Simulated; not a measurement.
This script makes an atomisation energy of H5SbSi, SMILES [SiH3][SbH2] with the program's Python interface.

`tae_h5sbsi.py`
```python
from collections import Counter

import dft as az


def energy_of(molecule, charge=0, unpaired=0):
    calc = molecule.calculation().basis(gaussian="def2-SVPD").functional("PBE0")
    if charge:
        calc = calc.charge(charge)
    if unpaired:
        calc = calc.spin("collinear", total=unpaired)
    report = calc.run(threads=1, pin="off").report
    if report["published_state_doubts"]:
        print("  doubts:", report["published_state_doubts"])
    return report["free_energy_ev"]

GEOMETRY = """
Si   -0.61540   -0.59470   -0.40990
Sb    1.13850    0.10620    1.20580
H    -1.92770   -0.86910    0.30170
H    -0.15370   -1.71650   -1.19060
H    -0.91850    0.55990   -1.36080
H     0.37460    1.68250    1.49530
H     2.16350    0.76370   -0.08730
"""


def main() -> None:
    geometry = az.Crystal.molecule()
    for line in GEOMETRY.strip().splitlines():
        symbol, *xyz = line.split()
        geometry = geometry.atom(symbol, [float(v) for v in xyz])

    unpaired = {"Si": 2, "Sb": 3, "H": 1}
    counts = Counter(site.symbol for site in geometry.cartesian_sites)
    atom_energy = {s: energy_of(az.Crystal.molecule().atom(s, (0, 0, 0)), 0, unpaired[s]) for s in counts}
    whole = energy_of(geometry, 0, 0)
    for s, e in atom_energy.items():
        print(f"{s:2s} x{counts[s]}  {e:14.5f} eV")
    print(f"H5SbSi: {whole:.5f} eV")
    split = sum(counts[s] * e for s, e in atom_energy.items()) - whole
    print(f"atomisation energy (no zero-point term): {96.485332 * split:.1f} kJ/mol, {split / sum(counts.values()):.3f} eV an atom")


if __name__ == "__main__":
    main()
```

What does it cost to take this molecule apart into atoms?

1669.5 kJ/mol from the electronic energies, without the zero-point term.

What the script printed:

```console
$ python tae_h5sbsi.py
Si x1     -7868.24738 eV
Sb x1     -6536.67909 eV
H  x5       -13.61361 eV
H5SbSi: -14490.29795 eV
atomisation energy (no zero-point term): 1669.5 kJ/mol, 2.472 eV an atom
```

What to keep in mind:
- Total energies depend on the basis set; only differences at equal settings carry meaning.
- The geometry is a force-field or estimated start, not a minimum of this method, and the basis set is short of its limit. All parts are taken at fixed geometry, without zero-point energy.
- def2 sets replace the cores of elements past krypton by effective core potentials.
- The spin-orbit lowering of heavy atoms is left out.
- Hardware and time: 3.8 s on 1 thread of Arm Neoverse V1, with other jobs on the host, peak memory 0.23 GiB.
